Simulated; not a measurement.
The system is PtSe.

```
CELL_PARAMETERS angstrom
0.00000 3.03745 3.03745
3.03745 0.00000 3.03745
3.03745 3.03745 0.00000
ATOMIC_POSITIONS crystal
Pt 0.00000 0.00000 0.00000
Se 0.25000 0.25000 0.25000
```

The cell comes from a database or a generator and needn't be the stable form of this composition.

| Item | Value |
| --- | --- |
| Program | unnamed code |
| Task | relaxation of cell and atoms |
| Functional | B3LYP |
| Potentials or basis | built-in PAW |
| Cutoff | 420 eV (not typed: the program's choice for these potentials) |
| k mesh | 4 × 4 × 4 |
| Occupations | fermi-dirac, width 0.05 eV |
| Spin | no spin polarisation |

At the start: volume 28.02 Å³/atom.

Question: Where does the relaxation end?

Answer: It ends after 6 steps and the volume is 23.56 Å³/atom (-15.9 %); space group F-43m (No. 216, to 0.05 Å).

The path:
```csv
step,energy change (eV),largest force (eV/Å),volume (Å³)
1,0.0000,0.0000,56.05
2,-0.3153,0.0000,48.24
3,-0.3203,0.0000,46.47
4,-0.3230,0.0000,47.16
5,-0.3230,0.0000,47.13
6,-0.3212,0.0000,47.13
```

Final structure:
```xyz
2
Lattice="0.0000 2.8669 2.8669 2.8669 0.0000 2.8669 2.8669 2.8669 0.0000" Properties=species:S:1:pos:R:3 pbc="T T T"
Pt    0.0000    0.0000    0.0000
Se    1.4334    1.4334    1.4334
```

Caveat: the k mesh is coarse (spacing up to 0.45 Å⁻¹), so the values aren't converged, least of all with exact exchange; the volume moved by over 15 %; the plane-wave basis is chosen anew once the cell has moved, so the energies of steps on either side of that aren't comparable; the PAW data sets come from PBE, with cores solved anew for the run's functional, which leaves a small shift of forces and pressure.

Timing: the B3LYP cell relaxation behind this (2 atoms in its input) took 60 s (wall time) on one NVIDIA H100 GPU, with 2 threads of AMD EPYC 7R13 (Zen 3). The host was shared with other jobs. The program was a development build.
